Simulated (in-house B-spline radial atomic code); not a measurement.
# Th³⁵⁺: excited configurations in jj coupling

Aim: the energies of several excited configurations of Th³⁵⁺ above a reference configuration, each from its own self-consistent run.

Program: in-house B-spline radial atomic code version 1. Level of theory: Dirac-Hartree-Fock, average of configuration, Fermi nucleus, basis-set limit. These are calculated values, not measurements, unless marked.

## 1. The atom as given

| Quantity | Value |
| --- | --- |
| element | thorium (Z = 90) |
| charge | +35 |
| electrons | 55 |
| configuration | 1s2 2s2 2p6 3s2 3p6 3d10 4s2 4p6 4d10 4f-6 4f+3 |
| Hamiltonian | Dirac-Coulomb |
| nucleus | Fermi, rms radius 5.785 fm |

In configurations, a minus sign after the shell means j = l − 1/2 and a plus sign j = l + 1/2; the count of electrons follows.

The run's settings:

```ini
Z = 90
electrons = 55.0
configuration = 1s2 2s2 2p6 3s2 3p6 3d10 4s2 4p6 4d10 4f-6 4f+3
hamiltonian = dirac
method = hf
spin_polarised = False
nucleus = fermi
rms_radius = 5.7848
mass_number = 232
atomic_mass = 232.038053606
speed_of_light = 137.035999084
```

The reference is known from an earlier run: -25869.129990 hartree in all. Up to eight levels, counted from the top:

```
orbital  occupation  energy (eV)  <r> (bohr)
  3d5/2           6     -4575.84      0.1436
  4s1/2           2     -2480.39      0.3235
  4p1/2           2     -2325.74      0.3211
  4p3/2           4     -2095.77      0.3513
  4d3/2           4     -1849.86      0.3441
  4d5/2           6     -1794.04      0.3538
  4f5/2           6     -1484.06      0.3315
  4f7/2           3     -1467.71      0.3360
```

## 2. 1s2 2s2 2p6 3s2 3p6 3d10 4s2 4p6 4d10 4f-4 4f+4 5s1

Changes to the settings of step 1:

```diff
@@ -2,3 +2,3 @@
 electrons = 55.0
-configuration = 1s2 2s2 2p6 3s2 3p6 3d10 4s2 4p6 4d10 4f-6 4f+3
+configuration = 1s2 2s2 2p6 3s2 3p6 3d10 4s2 4p6 4d10 4f-4 4f+4 5s1
 hamiltonian = dirac
```

The program writes no log. Results of the run, from its result record (rounded, main fields):

```text
{
  "status": "converged",
  "scf [iteration, energy, orbital gradient]": [
    [1, -25722.6070565, 6.23],
    [2, -25847.2635141, 1.92],
    [3, -25858.3762737, 0.673],
    [4, -25859.8076345, 0.236],
    [5, -25859.9881451, 0.0691],
    [6, -25860.007601, 0.00237],
    [7, -25860.0076159, 3.99e-05],
    [8, -25860.0076159, 9.09e-07],
    [9, -25860.0076159, 7.36e-08]
  ],
  "energy [hartree]": {"total": -25860.0076159, "kinetic": 31375.6430839, "nuclear": -63877.219228, "coulomb": 7034.82937236, "exact_exchange": -393.260844124},
  "breit [hartree]": {"gaunt": 38.36178, "retardation": -4.031945, "frequency_dependence": -0.8964481},
  "qed [hartree]": {"self_energy": 30.81026, "uehling": -7.430367, "wichmann_kroll": 0.3856564},
  "recoil [hartree]": 0.03573386,
  "total_with_corrections [hartree]": -25802.772944,
  "orbitals [hartree, bohr; first row names the columns]": [
    ["name", "occ", "eps", "<r>"],
    ["1s1/2", 2.0, -4104.4473, 0.014104],
    ["2s1/2", 2.0, -804.27122, 0.058435],
    ["2p1/2", 2.0, -775.66479, 0.047518],
    ["2p3/2", 4.0, -649.30509, 0.057428],
    ["3s1/2", 2.0, -238.03992, 0.15148],
    ["3p1/2", 2.0, -225.15091, 0.14263],
    ["3p3/2", 4.0, -195.65643, 0.16013],
    ["3d3/2", 4.0, -175.35604, 0.13844],
    ["3d5/2", 6.0, -169.27202, 0.14357],
    ["4s1/2", 2.0, -91.92673, 0.32251],
    ["4p1/2", 2.0, -86.087958, 0.32013],
    ["4p3/2", 4.0, -77.732045, 0.35012],
    ["4d3/2", 4.0, -68.42363, 0.3429],
    ["4d5/2", 6.0, -66.69387, 0.352],
    ["4f5/2", 4.0, -55.210012, 0.32918],
    ["4f7/2", 4.0, -54.729198, 0.33328],
    ["5s1/2", 1.0, -45.816405, 0.60029]
  ],
  "sum_r [bohr^k]": {"-1": 709.8706, "1": 12.53322, "2": 4.304251},
  "energy_minus_base [hartree]": 9.12237449,
  "energy_minus_base_with_corrections [hartree]": 9.16339389
}
```

It took 0.54 s on 1 thread, shared host.

energy_minus_base is the energy less that of the reference run.

## 3. 1s2 2s2 2p6 3s2 3p6 3d10 4s2 4p6 4d10 4f+8 7p+1

Changes to the settings of step 2:

```diff
@@ -2,3 +2,3 @@
 electrons = 55.0
-configuration = 1s2 2s2 2p6 3s2 3p6 3d10 4s2 4p6 4d10 4f-4 4f+4 5s1
+configuration = 1s2 2s2 2p6 3s2 3p6 3d10 4s2 4p6 4d10 4f+8 7p+1
 hamiltonian = dirac
```

From the record:

```text
{
  "status": "converged",
  "scf [iteration, energy, orbital gradient]": [
    [1, -25691.9829604, 5.52],
    [2, -25819.4855392, 1.66],
    [3, -25829.2600424, 0.579],
    [4, -25830.5634211, 0.21],
    [5, -25830.7406907, 0.0558],
    [6, -25830.7569092, 0.00184],
    [7, -25830.7569185, 2.56e-05],
    [8, -25830.7569185, 7.58e-07]
  ],
  "energy [hartree]": {"total": -25830.7569185, "kinetic": 31333.5276543, "nuclear": -63749.9372553, "coulomb": 6984.0020429, "exact_exchange": -398.349360411},
  "breit [hartree]": {"gaunt": 38.29728, "retardation": -4.028813, "frequency_dependence": -0.8992537},
  "qed [hartree]": {"self_energy": 30.77509, "uehling": -7.419961, "wichmann_kroll": 0.3851472},
  "recoil [hartree]": 0.03569985,
  "total_with_corrections [hartree]": -25773.6117302,
  "orbitals [hartree, bohr; first row names the columns]": [
    ["name", "occ", "eps", "<r>"],
    ["1s1/2", 2.0, -4105.697, 0.014104],
    ["2s1/2", 2.0, -805.43588, 0.058435],
    ["2p1/2", 2.0, -776.85079, 0.047515],
    ["2p3/2", 4.0, -650.49506, 0.057426],
    ["3s1/2", 2.0, -239.10753, 0.15147],
    ["3p1/2", 2.0, -226.05821, 0.14249],
    ["3p3/2", 4.0, -196.85422, 0.16014],
    ["3d3/2", 4.0, -176.11083, 0.13809],
    ["3d5/2", 6.0, -170.61933, 0.14373],
    ["4s1/2", 2.0, -92.818979, 0.32227],
    ["4p1/2", 2.0, -86.726088, 0.31992],
    ["4p3/2", 4.0, -78.764372, 0.3493],
    ["4d3/2", 4.0, -68.815144, 0.34296],
    ["4d5/2", 6.0, -67.942696, 0.35062],
    ["4f7/2", 8.0, -55.798183, 0.33192],
    ["7p3/2", 1.0, -17.799148, 1.499]
  ],
  "sum_r [bohr^k]": {"-1": 708.4562, "1": 13.42454, "2": 6.400273},
  "energy_minus_base [hartree]": 38.3730719,
  "energy_minus_base_with_corrections [hartree]": 38.3246077
}
```

Run time: 0.5 s. Hardware: 1 thread, shared host.

## 4. 1s2 2s2 2p6 3s2 3p6 3d10 4s2 4p6 4d10 4f-5 4f+3 6s1

Changes to the settings of step 3:

```diff
@@ -2,3 +2,3 @@
 electrons = 55.0
-configuration = 1s2 2s2 2p6 3s2 3p6 3d10 4s2 4p6 4d10 4f+8 7p+1
+configuration = 1s2 2s2 2p6 3s2 3p6 3d10 4s2 4p6 4d10 4f-5 4f+3 6s1
 hamiltonian = dirac
```

From the record:

```text
{
  "status": "converged",
  "scf [iteration, energy, orbital gradient]": [
    [1, -25704.3439234, 5.72],
    [2, -25830.8755007, 1.71],
    [3, -25841.4434219, 0.609],
    [4, -25842.8295415, 0.217],
    [5, -25843.0100909, 0.0611],
    [6, -25843.0283753, 0.00205],
    [7, -25843.0283873, 3.4e-05],
    [8, -25843.0283873, 1.14e-06],
    [9, -25843.0283873, 5.77e-08]
  ],
  "energy [hartree]": {"total": -25843.0283873, "kinetic": 31354.1949273, "nuclear": -63809.0565793, "coulomb": 7005.73519036, "exact_exchange": -393.90192574},
  "breit [hartree]": {"gaunt": 38.35494, "retardation": -4.029026, "frequency_dependence": -0.8967445},
  "qed [hartree]": {"self_energy": 30.78605, "uehling": -7.424841, "wichmann_kroll": 0.3853851},
  "recoil [hartree]": 0.03571796,
  "total_with_corrections [hartree]": -25785.8168961,
  "orbitals [hartree, bohr; first row names the columns]": [
    ["name", "occ", "eps", "<r>"],
    ["1s1/2", 2.0, -4105.1131, 0.014104],
    ["2s1/2", 2.0, -804.87436, 0.058435],
    ["2p1/2", 2.0, -776.28851, 0.047517],
    ["2p3/2", 4.0, -649.91654, 0.057425],
    ["3s1/2", 2.0, -238.5948, 0.15148],
    ["3p1/2", 2.0, -225.7682, 0.14264],
    ["3p3/2", 4.0, -196.19251, 0.16009],
    ["3d3/2", 4.0, -176.01779, 0.1385],
    ["3d5/2", 6.0, -169.78282, 0.1435],
    ["4s1/2", 2.0, -92.413693, 0.32239],
    ["4p1/2", 2.0, -86.672524, 0.3199],
    ["4p3/2", 4.0, -78.200122, 0.34977],
    ["4d3/2", 4.0, -69.06299, 0.3423],
    ["4d5/2", 6.0, -67.113503, 0.35168],
    ["4f5/2", 5.0, -55.773615, 0.32855],
    ["4f7/2", 3.0, -55.209178, 0.3328],
    ["6s1/2", 1.0, -28.311357, 0.96308]
  ],
  "sum_r [bohr^k]": {"-1": 709.1132, "1": 12.88063, "2": 4.922089},
  "energy_minus_base [hartree]": 26.101603,
  "energy_minus_base_with_corrections [hartree]": 26.1194418
}
```

It took 0.58 s on 1 thread, shared host.

## 5. Run with 1s2 2s2 2p6 3s2 3p6 3d10 4s2 4p6 4d10 4f-6 4f+2 6f+1

Changes to the settings of step 4:

```diff
@@ -2,3 +2,3 @@
 electrons = 55.0
-configuration = 1s2 2s2 2p6 3s2 3p6 3d10 4s2 4p6 4d10 4f-5 4f+3 6s1
+configuration = 1s2 2s2 2p6 3s2 3p6 3d10 4s2 4p6 4d10 4f-6 4f+2 6f+1
 hamiltonian = dirac
```

From the record:

```text
{
  "status": "converged",
  "scf [iteration, energy, orbital gradient]": [
    [1, -25697.0828464, 5.49],
    [2, -25824.6553775, 1.66],
    [3, -25834.6432966, 0.577],
    [4, -25835.97182, 0.205],
    [5, -25836.1505237, 0.0565],
    [6, -25836.1673499, 0.00179],
    [7, -25836.1673596, 2.72e-05],
    [8, -25836.1673596, 1.59e-06],
    [9, -25836.1673596, 4.57e-08]
  ],
  "energy [hartree]": {"total": -25836.1673596, "kinetic": 31343.0666449, "nuclear": -63785.0559062, "coulomb": 7001.75140543, "exact_exchange": -395.929503813},
  "breit [hartree]": {"gaunt": 38.35622, "retardation": -4.027106, "frequency_dependence": -0.8968863},
  "qed [hartree]": {"self_energy": 30.76347, "uehling": -7.419751, "wichmann_kroll": 0.3851349},
  "recoil [hartree]": 0.03568452,
  "total_with_corrections [hartree]": -25778.9705921,
  "orbitals [hartree, bohr; first row names the columns]": [
    ["name", "occ", "eps", "<r>"],
    ["1s1/2", 2.0, -4105.2944, 0.014104],
    ["2s1/2", 2.0, -804.98985, 0.058434],
    ["2p1/2", 2.0, -776.42436, 0.047516],
    ["2p3/2", 4.0, -650.03925, 0.057423],
    ["3s1/2", 2.0, -238.67543, 0.15149],
    ["3p1/2", 2.0, -225.90356, 0.14267],
    ["3p3/2", 4.0, -196.25748, 0.16008],
    ["3d3/2", 4.0, -176.1946, 0.13857],
    ["3d5/2", 6.0, -169.82029, 0.14346],
    ["4s1/2", 2.0, -92.50685, 0.32249],
    ["4p1/2", 2.0, -86.849922, 0.31989],
    ["4p3/2", 4.0, -78.27726, 0.34984],
    ["4d3/2", 4.0, -69.303611, 0.34214],
    ["4d5/2", 6.0, -67.141342, 0.35188],
    ["4f5/2", 6.0, -55.927157, 0.32854],
    ["4f7/2", 2.0, -55.290198, 0.33255],
    ["6f7/2", 1.0, -20.854739, 1.1316]
  ],
  "sum_r [bohr^k]": {"-1": 708.8464, "1": 13.04532, "2": 5.338424},
  "energy_minus_base [hartree]": 32.9626307,
  "energy_minus_base_with_corrections [hartree]": 32.9657458
}
```

Run time: 0.58 s. Hardware: 1 thread, shared host.

## 6. All configurations in order

| net move | configuration | energy above the reference (eV) | with Breit, QED, recoil (eV) | largest <r> (bohr) |
| --- | --- | --- | --- | --- |
| 2×4f5/2 → 4f7/2, 5s | 1s2 2s2 2p6 3s2 3p6 3d10 4s2 4p6 4d10 4f-4 4f+4 5s1 | 248.23 | 249.35 | 0.600 |
| 4f5/2 → 6s | 1s2 2s2 2p6 3s2 3p6 3d10 4s2 4p6 4d10 4f-5 4f+3 6s1 | 710.26 | 710.75 | 0.963 |
| 4f7/2 → 6f7/2 | 1s2 2s2 2p6 3s2 3p6 3d10 4s2 4p6 4d10 4f-6 4f+2 6f+1 | 896.96 | 897.04 | 1.13 |
| 6×4f5/2 → 5×4f7/2, 7p3/2 | 1s2 2s2 2p6 3s2 3p6 3d10 4s2 4p6 4d10 4f+8 7p+1 | 1044.18 | 1042.87 | 1.50 |

At the bottom stands 2×4f5/2 → 4f7/2, 5s (248.23 eV), at the top 6×4f5/2 → 5×4f7/2, 7p3/2 (1044.18 eV). Two partly filled shells share a symmetry and can mix in the average, which may lower the energy, for: 4f7/2 → 6f7/2. These are averages over configurations, without correlation, not spectroscopic levels.
